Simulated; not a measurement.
# HfTi3O8: the cell at several levels of theory, part 3 of 3

The system is HfTi3O8 built on the rutile host prototype, a generated structure that needn't be the ground state.

Plane waves. The steps go on from the part before.

**4. PBEsol: cell and atoms**

It starts from the cell of step 2.

input.yaml reads:

```yaml
crystal:
  lattice:
    - [3.3357202607, -3.3126249116, 0.0]
    - [3.3357202607, 3.3126249116, 0.0]
    - [0.0, 0.0, 6.0786741275]
  atoms:
    - { symbol: Ti, position: [0.5, 0.5, 0.0] }
    - { symbol: Ti, position: [0.0, 0.0, 0.755543501] }
    - { symbol: O, position: [0.1936761534, 0.1936761534, 0.0] }
    - { symbol: O, position: [0.8063238466, 0.8063238466, 0.0] }
    - { symbol: O, position: [0.6994185429, 0.3005814571, 0.7637706195] }
    - { symbol: O, position: [0.3005814571, 0.6994185429, 0.7637706195] }
    - { symbol: Hf, position: [0.5, 0.5, 0.5] }
    - { symbol: Ti, position: [0.0, 0.0, 0.244456499] }
    - { symbol: O, position: [0.1866817164, 0.1866817164, 0.5] }
    - { symbol: O, position: [0.8133182836, 0.8133182836, 0.5] }
    - { symbol: O, position: [0.6994185429, 0.3005814571, 0.2362293805] }
    - { symbol: O, position: [0.3005814571, 0.6994185429, 0.2362293805] }
kpoints:
  mp_grid: { grid: [6, 6, 4] }
hamiltonian:
  xc: pbesol
scf:
  occupations: { method: fermi_dirac, width: 0.02 }
relax:
  f_tol: 0.005
  cell: {}
```

Output:

```text
Engine: dft, x86_64-unknown-linux-gnu
Pseudopotentials: kind: paw
Pseudopotential: Ti, paw, valence charge 12, recommended cutoff 420 eV (normal), Ti.paw
Pseudopotential: O, paw, valence charge 6, recommended cutoff 420 eV (normal), O.paw
Pseudopotential: Hf, paw, valence charge 26, recommended cutoff 420 eV (normal), Hf.paw
Functional definition: PBEsol
  exchange = pbesol_x
  correlation = pbesol_c
Crystal: 12 atoms, lattice volume = 134.339 Å³
Basis set: ecut = 420 eV, 2613 PW (Γ), exchange–correlation on 64×64×90 points (8 copies of the dense FFT grid, shifted against one another)
Bands: 67, of which v1, the nominal top of the filled ones, is band 55 counted from 1 (54 counted from 0)
Symmetry: 8 space group operations
Space group: Cmmm (ITA 65), of the structure as read, at distance tolerance 5.1e-5 Å
k-points: 39 of 144
Non-local potential: Ti, projectors of the file, l = 0: 3, l = 1: 2, l = 2: 3, l = 3: 1
Non-local potential: O, projectors of the file, l = 0: 2, l = 1: 2, l = 2: 1
Non-local potential: Hf, projectors of the file, l = 0: 3, l = 1: 2, l = 2: 2, l = 3: 3
PAW form: soft (Blöchl's): semilocal exchange-correlation on the pseudo side does not see the compensation charge
PAW frozen core: Ti, regenerated for the run's functional, and the local potential with it (the file was generated under x = pbe(κ = 0.804, μ = 0.2195149727645171), c = pbe(β = 0.06672455060314922))
PAW frozen core: O, regenerated for the run's functional, and the local potential with it (the file was generated under x = pbe(κ = 0.804, μ = 0.2195149727645171), c = pbe(β = 0.06672455060314922))
PAW frozen core: Hf, regenerated for the run's functional, and the local potential with it (the file was generated under x = pbe(κ = 0.804, μ = 0.2195149727645171), c = pbe(β = 0.06672455060314922))
PAW one-centre angular grid: Ti, 590 points (default); XC on 64 Gauss nodes
PAW one-centre angular grid: O, 110 points (default); XC on 64 Gauss nodes
PAW one-centre angular grid: Hf, 590 points (default); XC on 64 Gauss nodes
Initial density: superposition of atomic densities (neutral atoms: chi_scale 0, normalization atom), corrected by the library's trained network
Initial wavefunctions: pseudopotential atomic-orbital guess
Functional: x = pbesol(κ = 0.804, μ = 0.12345679012345678), c = pbesol(β = 0.046)
SCF iter   1: F=—  HF=-27524.306850 eV  |F-HF|=—  |Δ(HF+E_count)|=         —  Δρ=1.81e-2  dr2=3.71e-1  ethr=1.77e-3  ⟨swp⟩=5.6  Hψ=8877  notcnv=0  defer=1
preconditioner: auto → Resta (q_TF=auto, 2.639 Å⁻¹)  ε∞=7.0  [insulator: Δε(μ)=1.766 eV  Ē_g=11.945 eV  σ=0.020 eV  W_gap=1.00  n_scr=36 (ndim 8)  ℏωp=29.4 eV  f_vac=0.042  D(μ)=0.00/eV (n_scr^D=0)  ε∞_Penn≈7.0]
SCF iter   2: F=—  HF=-27524.238667 eV  |F-HF|=—  |Δ(HF+E_count)|=   6.82e-2  Δρ=7.89e-3  dr2=8.15e-2  ethr=3.37e-4  ⟨swp⟩=2.1  Hψ=4723  notcnv=0  defer=122
SCF iter   3: F=—  HF=-27524.224947 eV  |F-HF|=—  |Δ(HF+E_count)|=   1.37e-2  Δρ=2.32e-3  dr2=6.24e-3  ethr=7.41e-5  ⟨swp⟩=2.2  Hψ=3779  notcnv=0  defer=122
SCF iter   4: F=—  HF=-27524.224211 eV  |F-HF|=—  |Δ(HF+E_count)|=   7.36e-4  Δρ=8.15e-4  dr2=7.16e-4  ethr=5.68e-6  ⟨swp⟩=2.0  Hψ=4341  notcnv=0  defer=122
SCF iter   5: F=—  HF=-27524.224477 eV  |F-HF|=—  |Δ(HF+E_count)|=   2.66e-4  Δρ=5.00e-4  dr2=3.12e-4  ethr=6.50e-7  ⟨swp⟩=2.0  Hψ=3839  notcnv=0  defer=122
SCF iter   6: F=—  HF=-27524.223812 eV  |F-HF|=—  |Δ(HF+E_count)|=   6.65e-4  Δρ=8.24e-5  dr2=7.76e-6  ethr=2.84e-7  ⟨swp⟩=2.0  Hψ=3894  notcnv=0  defer=122
SCF iter   7: F=—  HF=-27524.224207 eV  |F-HF|=—  |Δ(HF+E_count)|=   3.95e-4  Δρ=5.82e-5  dr2=4.84e-6  ethr=7.05e-9  ⟨swp⟩=2.0  Hψ=4639  notcnv=0  defer=122
SCF iter   8: F=—  HF=-27524.224207 eV  |F-HF|=—  |Δ(HF+E_count)|=   2.71e-7  Δρ=1.93e-5  dr2=4.23e-7  ethr=4.40e-9  ⟨swp⟩=2.0  Hψ=3952  notcnv=0  defer=122
SCF iter   9: F=-27524.224207 eV  HF=-27524.224207 eV  |F-HF|=1.28e-8  |Δ(HF+E_count)|=   5.47e-8  Δρ=5.46e-6  dr2=5.80e-8  ethr=9.09e-11  ⟨swp⟩=4.0  Hψ=8585  notcnv=0
SCF 1 converged in 9 iterations: F = -27524.224207 eV  dr2 = 5.80e-8
relax step   1: F+E_penalty+E_count = -27524.22420718 eV  Δ(F+E_penalty+E_count) = +0.000e0 eV  max|allowed force component| = 8.744e-2 eV/Å  Δτ_max = 0.0000 Å  P = -6.668 GPa  Ω = 134.339 Å³  (9 SCF iters, dr2 threshold 1.00e-7 eV, accepted)
Crystal: 12 atoms, lattice volume = 130.972 Å³
Basis set: ecut = 420 eV, 2545 PW (Γ), exchange–correlation on 64×64×90 points (8 copies of the dense FFT grid, shifted against one another)
Initial density: handed on by an earlier stage of this run
Initial wavefunctions: those handed on with the density
iter 1 solved again at ethr=3.23e-5 eV; its pass at ethr=3.10e-3 eV (dr2=3.55e-2 eV) is discarded
SCF iter   1: F=—  HF=-27524.327439 eV  |F-HF|=—  |Δ(HF+E_count)|=         —  Δρ=4.62e-3  dr2=3.67e-2  ethr=3.23e-5  ⟨swp⟩=2.0  Hψ=12001  notcnv=0
preconditioner: auto → Resta (q_TF=auto, 2.650 Å⁻¹)  ε∞=5.0  [insulator: Δε(μ)=2.024 eV  Ē_g=16.461 eV  σ=0.020 eV  W_gap=1.00  n_scr=36 (ndim 8)  ℏωp=32.8 eV  f_vac=0.030  D(μ)=0.00/eV (n_scr^D=0)  ε∞_Penn≈5.0]
SCF iter   2: F=—  HF=-27524.321104 eV  |F-HF|=—  |Δ(HF+E_count)|=   6.33e-3  Δρ=2.49e-3  dr2=9.99e-3  ethr=3.23e-5  ⟨swp⟩=2.6  Hψ=4564  notcnv=0
SCF iter   3: F=—  HF=-27524.319568 eV  |F-HF|=—  |Δ(HF+E_count)|=   1.54e-3  Δρ=1.06e-3  dr2=2.51e-3  ethr=9.08e-6  ⟨swp⟩=2.0  Hψ=4008  notcnv=0
SCF iter   4: F=—  HF=-27524.318855 eV  |F-HF|=—  |Δ(HF+E_count)|=   7.13e-4  Δρ=5.34e-4  dr2=6.27e-4  ethr=2.28e-6  ⟨swp⟩=2.0  Hψ=3764  notcnv=0
SCF iter   5: F=—  HF=-27524.318791 eV  |F-HF|=—  |Δ(HF+E_count)|=   6.41e-5  Δρ=2.03e-4  dr2=7.55e-5  ethr=5.70e-7  ⟨swp⟩=2.0  Hψ=4758  notcnv=0
SCF iter   6: F=—  HF=-27524.318807 eV  |F-HF|=—  |Δ(HF+E_count)|=   1.56e-5  Δρ=6.59e-5  dr2=7.52e-6  ethr=6.87e-8  ⟨swp⟩=2.0  Hψ=4770  notcnv=0
SCF iter   7: F=—  HF=-27524.318808 eV  |F-HF|=—  |Δ(HF+E_count)|=   1.36e-6  Δρ=3.03e-5  dr2=1.50e-6  ethr=6.84e-9  ⟨swp⟩=2.0  Hψ=4632  notcnv=0
SCF iter   8: F=-27524.318809 eV  HF=-27524.318809 eV  |F-HF|=4.66e-8  |Δ(HF+E_count)|=   4.50e-7  Δρ=1.34e-5  dr2=2.38e-7  ethr=1.09e-9  ⟨swp⟩=4.0  Hψ=8200  notcnv=0
SCF 2 converged in 8 iterations: F = -27524.318809 eV  dr2 = 2.38e-7
relax step   2: F+E_penalty+E_count = -27524.31880870 eV  Δ(F+E_penalty+E_count) = -9.460e-2 eV  max|allowed force component| = 1.710e-1 eV/Å  Δτ_max = 0.0056 Å  P = -0.857 GPa  Ω = 130.972 Å³  energy of the carried Pulay correction = +1.633e-2 eV  (8 SCF iters, dr2 threshold 1.20e-6 eV, accepted)
Crystal: 12 atoms, lattice volume = 130.399 Å³
Basis set: ecut = 420 eV, 2533 PW (Γ), exchange–correlation on 64×64×90 points (8 copies of the dense FFT grid, shifted against one another)
iter 1 solved again at ethr=8.34e-7 eV; its pass at ethr=3.10e-3 eV (dr2=9.18e-4 eV) is discarded
SCF iter   1: F=—  HF=-27524.325761 eV  |F-HF|=—  |Δ(HF+E_count)|=         —  Δρ=8.89e-4  dr2=8.26e-4  ethr=8.34e-7  ⟨swp⟩=2.3  Hψ=12344  notcnv=0
preconditioner: auto → Resta (q_TF=auto, 2.652 Å⁻¹)  ε∞=5.0  [insulator: Δε(μ)=1.997 eV  Ē_g=16.441 eV  σ=0.020 eV  W_gap=1.00  n_scr=36 (ndim 8)  ℏωp=32.8 eV  f_vac=0.033  D(μ)=0.00/eV (n_scr^D=0)  ε∞_Penn≈5.0]
SCF iter   2: F=—  HF=-27524.325580 eV  |F-HF|=—  |Δ(HF+E_count)|=   1.81e-4  Δρ=4.14e-4  dr2=2.26e-4  ethr=7.50e-7  ⟨swp⟩=2.0  Hψ=4154  notcnv=0
SCF iter   3: F=—  HF=-27524.325558 eV  |F-HF|=—  |Δ(HF+E_count)|=   2.22e-5  Δρ=2.23e-4  dr2=5.43e-5  ethr=2.05e-7  ⟨swp⟩=2.1  Hψ=3322  notcnv=0
SCF iter   4: F=—  HF=-27524.325554 eV  |F-HF|=—  |Δ(HF+E_count)|=   3.97e-6  Δρ=7.07e-5  dr2=6.08e-6  ethr=4.94e-8  ⟨swp⟩=2.0  Hψ=3711  notcnv=0
SCF iter   5: F=-27524.325555 eV  HF=-27524.325555 eV  |F-HF|=1.94e-7  |Δ(HF+E_count)|=   1.44e-6  Δρ=1.91e-5  dr2=5.01e-7  ethr=1.09e-9  ⟨swp⟩=4.0  Hψ=8711  notcnv=0
SCF 3 converged in 5 iterations: F = -27524.325555 eV  dr2 = 5.01e-7
relax step   3: F+E_penalty+E_count = -27524.32555518 eV  Δ(F+E_penalty+E_count) = -6.746e-3 eV  max|allowed force component| = 3.890e-2 eV/Å  Δτ_max = 0.0060 Å  P = +0.062 GPa  Ω = 130.399 Å³  energy of the carried Pulay correction = +1.915e-2 eV  (5 SCF iters, dr2 threshold 1.20e-6 eV, accepted)
[... 9 lines left out ...]
relax step   4: F+E_penalty+E_count = -27524.32573284 eV  Δ(F+E_penalty+E_count) = -1.777e-4 eV  max|allowed force component| = 1.919e-2 eV/Å  Δτ_max = 0.0010 Å  P = +0.035 GPa  Ω = 130.396 Å³  energy of the carried Pulay correction = +1.917e-2 eV  (5 SCF iters, dr2 threshold 9.46e-8 eV, accepted)
[... 9 lines left out ...]
relax step   5: F+E_penalty+E_count = -27524.32579485 eV  Δ(F+E_penalty+E_count) = -6.201e-5 eV  max|allowed force component| = 7.430e-3 eV/Å  Δτ_max = 0.0015 Å  P = -0.010 GPa  Ω = 130.393 Å³  energy of the carried Pulay correction = +1.918e-2 eV  (5 SCF iters, dr2 threshold 4.14e-8 eV, accepted)
[... 10 lines left out ...]
relax step   6: F+E_penalty+E_count = -27524.32585226 eV  Δ(F+E_penalty+E_count) = -5.742e-5 eV  max|allowed force component| = 2.731e-3 eV/Å  Δτ_max = 0.0004 Å  P = +0.002 GPa  Ω = 130.383 Å³  energy of the carried Pulay correction = +1.923e-2 eV  (6 SCF iters, dr2 threshold 3.45e-9 eV, accepted)
[... 12 lines left out ...]
relax step   7: F+E_penalty+E_count = -27524.30986723 eV  Δ(F+E_penalty+E_count) = +1.599e-2 eV  max|allowed force component| = 2.746e-3 eV/Å  Δτ_max = 0.0000 Å  P = -0.230 GPa  Ω = 130.383 Å³  stress off target by 2.61e-1 GPa  SCF on the basis re-selected at this cell (its energy is not comparable with the rows above)  (8 SCF iters)
[... 10 lines left out ...]
relax step   8: F+E_penalty+E_count = -27524.31062693 eV  Δ(F+E_penalty+E_count) = -7.597e-4 eV  max|allowed force component| = 1.443e-3 eV/Å  Δτ_max = 0.0005 Å  P = +0.009 GPa  Ω = 130.246 Å³  energy of the carried Pulay correction = +6.642e-4 eV  (5 SCF iters, dr2 threshold 1.71e-7 eV, accepted)
iter 1 solved again at ethr=4.67e-8 eV; its pass at ethr=3.10e-3 eV (dr2=5.14e-5 eV) is discarded
SCF iter   1: F=—  HF=-27524.309536 eV  |F-HF|=—  |Δ(HF+E_count)|=         —  Δρ=1.35e-5  dr2=1.09e-7  ethr=4.67e-8  ⟨swp⟩=3.8  Hψ=16241  notcnv=0
preconditioner: auto → Resta (q_TF=auto, 2.653 Å⁻¹)  ε∞=5.0  [insulator: Δε(μ)=1.990 eV  Ē_g=16.444 eV  σ=0.020 eV  W_gap=1.00  n_scr=36 (ndim 8)  ℏωp=32.9 eV  f_vac=0.033  D(μ)=0.00/eV (n_scr^D=0)  ε∞_Penn≈5.0]
SCF iter   2: F=—  HF=-27524.309932 eV  |F-HF|=—  |Δ(HF+E_count)|=   3.96e-4  Δρ=7.53e-6  dr2=5.07e-8  ethr=9.95e-11  ⟨swp⟩=2.0  Hψ=4750  notcnv=0
SCF iter   3: F=—  HF=-27524.309932 eV  |F-HF|=—  |Δ(HF+E_count)|=   1.78e-8  Δρ=4.18e-6  dr2=2.21e-8  ethr=4.61e-11  ⟨swp⟩=2.0  Hψ=3679  notcnv=0
SCF iter   4: F=—  HF=-27524.309932 eV  |F-HF|=—  |Δ(HF+E_count)|=   4.19e-9  Δρ=1.32e-6  dr2=2.06e-9  ethr=2.01e-11  ⟨swp⟩=2.0  Hψ=3534  notcnv=0
SCF iter   5: F=—  HF=-27524.309932 eV  |F-HF|=—  |Δ(HF+E_count)|=  5.49e-10  Δρ=9.24e-7  dr2=1.12e-9  ethr=1.87e-12  ⟨swp⟩=2.0  Hψ=4641  notcnv=0
SCF iter   6: F=—  HF=-27524.309932 eV  |F-HF|=—  |Δ(HF+E_count)|=  3.64e-12  Δρ=3.36e-7  dr2=1.52e-10  ethr=1.02e-12  ⟨swp⟩=2.0  Hψ=3872  notcnv=0
SCF iter   7: F=-27524.309932 eV  HF=-27524.309932 eV  |F-HF|=1.09e-11  |Δ(HF+E_count)|=  1.46e-11  Δρ=1.45e-7  dr2=3.17e-11  ethr=1.00e-12  ⟨swp⟩=4.0  Hψ=8192  notcnv=0
SCF 9 converged in 7 iterations: F = -27524.309932 eV  dr2 = 3.17e-11
relax step   9: F+E_penalty+E_count = -27524.30993172 eV  Δ(F+E_penalty+E_count) = +6.952e-4 eV  max|allowed force component| = 1.346e-3 eV/Å  Δτ_max = 0.0000 Å  P = +0.004 GPa  Ω = 130.246 Å³  stress off target by 5.48e-3 GPa  SCF on the basis re-selected at this cell (its energy is not comparable with the rows above)  (7 SCF iters)
basis re-selected at this cell: Δ(F+E_penalty+E_count) = +6.952e-4 eV, ΔP = -0.005 GPa vs the last step (what re-selecting the basis moved, of the pressure what is left beyond the Pulay correction that the steps carried, after the strain that the cell walked since its last selection, with what the two solves' SCF thresholds leave and, on support functions, any second-order correction that the steps lacked; it is no measure of the basis error at this ecutwfc). This SCF's stress stands 5.48e-3 GPa from its target on what of the cell is left free (relax.cell.stress_tol is 5.00e-2 GPa) and its largest allowed force component is 1.35e-3 eV/Å (relax.f_tol is 5.00e-3 eV/Å): within both
SCF converged after 7 iterations
Free energy (F): -27524.309932 eV
Harris-Foulkes:  -27524.309932 eV  (|F-HF|=1.09e-11)
Internal energy: -27524.309932 eV  (E = F + TS)
E sigma→0 (E₀):  -27524.309932 eV
Fermi energy:    11.100197 eV
--- Per-component energies (eV) ---
  E_band       = -665.228914
  E_kinetic    = 2637.093207
  E_local      = -11539.430399  (includes V_loc(G=0)·N_el)
  E_nonlocal   = -839.851816
  E_hartree    = 4911.627725
  E_xc         = -1173.647087
  E_vxc        = -1382.489530  (∫ρ·V_xc dr)
  E_paw        = -11085.447193  (= ΣΔE_a)
  E_vpaw       = 636.174142  (= ΣTr[D̂ρ^β])
  E_aug_tail   = 0.020266  (compensation charges beyond the density's cutoff)
  E_ewald      = -10436.626183
  E_core_change = 1.951548  (= ΣΔE_core)
  E_smearing   = -0.000000  (= −TS)
  E_closure    = 0.000000  (closes the sum)
  Σ components = -27524.309932   (vs F -27524.309932, Δ=0.00e0)
--- Forces (eV/Å), atoms counted from 1 ---
  atom   1  Ti    -0.00000000     0.00000000     0.00000000
  atom   2  Ti    -0.00000000     0.00000000     0.00010178
  atom   3  O     -0.00041014    -0.00000000     0.00000000
  atom   4  O      0.00041014     0.00000000    -0.00000000
  atom   5  O      0.00000000    -0.00051704    -0.00003065
  atom   6  O     -0.00000000     0.00051704    -0.00003065
  atom   7  Hf     0.00000000     0.00000000     0.00000000
  atom   8  Ti     0.00000000    -0.00000000    -0.00010178
  atom   9  O     -0.00134633    -0.00000000     0.00000000
  atom  10  O      0.00134633     0.00000000    -0.00000000
  atom  11  O      0.00000000    -0.00051704     0.00003065
  atom  12  O     -0.00000000     0.00051704     0.00003065
  max |Σ_I F_I| component: 1.73e-18 eV/Å
--- Stress (GPa, compression-positive) ---
        0.003671      -0.000000      -0.000000
       -0.000000       0.001823       0.000000
       -0.000000       0.000000       0.005481
  P = ⅓ Tr σ = 0.0037 GPa (0.037 kbar)
--- Band table (eV; the first three rows and the last of 39) ---
  k-point 0: bands = ["-50.3149", "-46.4736", "-46.4385", "-46.3763", "-23.0941", "-22.9084", "-22.8692", "-22.8462", "-22.7856", "-22.7604", "-22.6935", "-22.6893", "-22.6849", "-19.2724", "-19.1853", "-19.1572", "-7.9515", "-6.8957", "-6.7025", "-6.4387", "-6.4219", "-6.3500", "-6.0228", "-5.9206", "-0.1535", "-0.1519", "-0.1460", "-0.1360", "-0.1272", "-0.1191", "-0.1162", "4.2797", "4.7462", "5.2063", "5.5693", "5.7800", "6.2951", "6.3101", "6.4131", "6.4605", "6.5011", "6.5510", "7.3084", "7.4278", "7.5556", "7.6626", "7.7952", "8.0854", "8.2267", "8.5844", "8.9108", "9.4074", "9.6725", "9.6733", "10.1133", "12.2301", "12.4768", "12.6363", "12.6798", "13.0953", "13.1307", "13.1482", "13.8199", "13.9648", "14.6938", "15.1281", "15.4696"]
  k-point 1: bands = ["-50.3148", "-46.4688", "-46.4433", "-46.3764", "-23.0382", "-22.8983", "-22.8559", "-22.8411", "-22.7915", "-22.7761", "-22.7487", "-22.6922", "-22.6828", "-19.2932", "-19.1868", "-19.1573", "-7.7758", "-6.8654", "-6.7119", "-6.6093", "-6.3515", "-6.2893", "-6.1179", "-5.9933", "-0.1561", "-0.1533", "-0.1462", "-0.1362", "-0.1284", "-0.1184", "-0.1163", "4.5251", "4.9198", "5.3843", "5.6496", "5.8043", "6.0930", "6.1426", "6.1759", "6.2183", "6.4038", "6.7169", "6.8154", "7.7027", "7.7523", "7.8145", "7.9718", "8.2226", "8.5981", "8.7642", "8.7872", "8.8136", "9.3829", "9.4409", "10.0319", "12.4344", "12.4718", "12.6603", "12.8876", "13.0240", "13.1588", "13.1723", "13.6850", "14.1267", "14.7323", "14.9347", "15.1733"]
  k-point 2: bands = ["-50.3148", "-46.4602", "-46.4520", "-46.3764", "-22.9245", "-22.8921", "-22.8618", "-22.8345", "-22.8334", "-22.8006", "-22.7989", "-22.6910", "-22.6811", "-19.3141", "-19.1884", "-19.1573", "-7.3825", "-7.2691", "-6.6449", "-6.4371", "-6.3524", "-6.2921", "-6.2102", "-6.1369", "-0.1603", "-0.1531", "-0.1464", "-0.1364", "-0.1295", "-0.1177", "-0.1164", "5.0352", "5.2720", "5.2781", "5.4774", "5.8737", "5.9195", "5.9348", "6.0081", "6.0421", "6.3404", "6.7379", "6.8838", "7.6490", "7.6622", "8.1889", "8.2541", "8.3451", "8.3705", "8.7038", "8.7792", "8.8656", "8.9732", "9.4288", "9.7863", "12.3251", "12.5212", "12.9274", "12.9479", "13.1721", "13.2280", "13.2902", "13.3482", "14.2718", "14.4313", "14.9246", "15.1631"]
  k-point 38: bands = ["-50.3147", "-46.4597", "-46.4519", "-46.3767", "-22.9239", "-22.8869", "-22.8661", "-22.8424", "-22.8404", "-22.8027", "-22.8015", "-22.6870", "-22.6779", "-19.3122", "-19.1941", "-19.1654", "-6.9911", "-6.8423", "-6.7663", "-6.6775", "-6.5444", "-6.3858", "-6.3179", "-6.2207", "-0.1601", "-0.1493", "-0.1493", "-0.1340", "-0.1276", "-0.1255", "-0.1236", "5.0461", "5.1482", "5.2736", "5.3711", "5.4211", "5.4491", "5.5810", "5.6743", "7.2415", "7.3793", "7.3881", "7.4615", "7.9550", "8.1439", "8.1767", "8.2464", "8.2915", "8.3745", "8.4861", "8.5159", "8.6683", "8.7150", "8.9116", "9.1396", "12.5638", "12.8967", "12.9811", "12.9938", "13.1439", "13.1731", "13.3168", "13.3740", "13.5475", "14.5584", "14.9734", "15.8941"]
--- Relaxed structure (7 steps of the walk, 7 accepted, 2 SCFs on fresh bases) ---
  F+E_penalty+E_count = -27524.30993172 eV   max|allowed force component| = 1.346e-3 eV/Å   (the final SCF, on the basis selected at the relaxed cell)
  cell:  # Å, volume = 130.2462 Å³
    - [3.297869901623344, -3.276711869038342, 3.57269967245002e-18]
    - [3.297869901623344, 3.276711869038342, -3.572699672450023e-18]
    - [-2.9287545610160347e-33, -6.5559118957902806e-18, 6.026473831501698]
  atoms:
    - { symbol: Ti, position: [0.49999999999999994, 0.49999999999999994, 2.972693687648545e-21] }
    - { symbol: Ti, position: [2.051874763837386e-20, 1.1497794512445548e-21, 0.7553767826119658] }
    - { symbol: O, position: [0.19458946652215978, 0.19458946652215978, 2.9726936876483914e-21] }
    - { symbol: O, position: [0.8054105334778401, 0.8054105334778401, 2.9726936876486938e-21] }
    - { symbol: O, position: [0.7000466531783509, 0.2999533468216491, 0.7638041539954971] }
    - { symbol: O, position: [0.2999533468216491, 0.7000466531783509, 0.7638041539954971] }
    - { symbol: Hf, position: [0.49999999999999994, 0.49999999999999994, 0.49999999999999994] }
    - { symbol: Ti, position: [3.536298013414681e-21, 1.813222907620378e-20, 0.24462321738803378] }
    - { symbol: O, position: [0.18681699418015557, 0.18681699418015557, 0.49999999999999994] }
    - { symbol: O, position: [0.8131830058198444, 0.8131830058198444, 0.49999999999999994] }
    - { symbol: O, position: [0.7000466531783509, 0.2999533468216491, 0.23619584600450286] }
    - { symbol: O, position: [0.2999533468216491, 0.7000466531783509, 0.23619584600450286] }
```

Run time: 68 s. Hardware: 1 × NVIDIA H100 80GB HBM3 with 2 threads of AMD EPYC 7R13 (Zen 3), shared host; peak host memory 1.3 GiB.

The path of the relaxation:

```csv
step,energy change (meV/atom),largest force (eV/Å),pressure (GPa),volume (Å³/atom)
1,0.0,0.0874,-6.67,11.195
2,-7.9,0.1710,-0.86,10.914
3,-8.4,0.0389,0.06,10.867
4,-8.5,0.0192,0.03,10.866
5,-8.5,0.0074,-0.01,10.866
6,-8.5,0.0027,0.00,10.865
7,-7.1,0.0027,-0.23,10.865
8,-7.2,0.0014,0.01,10.854
9,-7.1,0.0013,0.00,10.854
```

Steps 7, 9 solve the same cell on a plane-wave basis chosen anew, so the energy can jump there without a move.

The table lists every geometry solved, with passes on a fresh basis, whose energies don't compare exactly with the rows above.

|  | before | after | change |
| --- | --- | --- | --- |
| a (Å) | 6.625 | 6.553 | -1.08 % |
| b (Å) | 6.671 | 6.596 | -1.13 % |
| c (Å) | 6.079 | 6.026 | -0.86 % |
| volume (Å³/atom) | 11.195 | 10.854 | -3.05 % |
| shortest distance (Å) | 1.951 | 1.935 | -0.83 % |
| space group | Cmmm | Cmmm | same |

**5. Results**

What follows sums up all 3 parts.

```
 level  a (Å)  b (Å)  c (Å)  volume (Å³/atom)  space group  SCF geometries
   PBE  6.625  6.671  6.079            11.195         Cmmm              12
r2SCAN  6.560  6.607  6.053            10.931         Cmmm               7
PBEsol  6.553  6.596  6.026            10.854         Cmmm               9
```

What this shows: From the start to the first minimum the volume moved by -24.2 %. PBEsol gives the smallest cell and PBE the largest; they differ by 3.1 % in volume, a mean of 1.0 % in length. The meshes differ: PBE 4×4×4, r2SCAN 6×6×4, PBEsol 6×6×4.
